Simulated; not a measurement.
Consider vertical spin-state energies of B₃H₆NO, SMILES BNBOB (unnamed code's Python interface).

`b3h6no_spin.py`
```python
"""Vertical spin-state energies of B3H6NO."""

import dft as az


def main() -> None:
    b3h6no = (
        az.Crystal.molecule()
        .atom("B", (-1.167, 1.0152, -1.06))
        .atom("N", (-1.3318, -0.3795, -0.4696))
        .atom("B", (0.0561, -1.0066, -0.3729))
        .atom("O", (0.6162, -1.3727, 0.9304))
        .atom("B", (1.4427, -0.2357, 1.3369))
        .atom("H", (-0.8316, 1.149, -2.1859))
        .atom("H", (-1.3034, 1.9713, -0.3779))
        .atom("H", (-1.6864, -0.2584, 0.5059))
        .atom("H", (0.6359, -1.3045, -1.361))
        .atom("H", (0.9761, 0.633, 1.9892))
        .atom("H", (2.593, -0.2111, 1.0649))
    )

    model = (
        b3h6no.calculation()
        .basis(gaussian="cc-pVDZ")  # atom-centred Gaussian functions
        .functional("r2scan0")
    )
    found = {}
    for unpaired in [0, 2]:
        rep = model.spin("collinear", total=unpaired).run(threads=1).report
        s = unpaired / 2
        found[unpaired] = rep["free_energy_ev"]
        print(f"2S+1 = {unpaired + 1}: E = {found[unpaired]:.5f} eV, <S^2> = {abs(rep['mean_field']['state']['spin_squared']):.3f} (pure state {s * (s + 1):.2f})")
    lowest = min(found, key=found.get)
    for unpaired, e in found.items():
        print(f"multiplicity {unpaired + 1}: {96.485332 * (e - found[lowest]):.1f} kJ/mol above the lowest")


if __name__ == "__main__":
    main()
```

Which spin state is lowest at this geometry, and how far above lie the others?

In order: multiplicity 1 (+0.00 eV) and multiplicity 3 (+3.72 eV), all at the one geometry.

What the script printed:

```console
$ python b3h6no_spin.py
2S+1 = 1: E = -5661.54170 eV, <S^2> = 0.000 (pure state 0.00)
2S+1 = 3: E = -5657.82226 eV, <S^2> = 2.011 (pure state 2.00)
multiplicity 1: 0.0 kJ/mol above the lowest
multiplicity 3: 358.9 kJ/mol above the lowest
```

Total energies depend on the basis set; only differences at equal settings carry meaning. The geometry is a force-field or estimated start, not a minimum of this method, and the basis set is short of its limit. All parts are taken at fixed geometry, without zero-point energy. Timing: 21 s on 1 thread of Arm Neoverse V1 (shared host), peak memory 0.34 GiB.
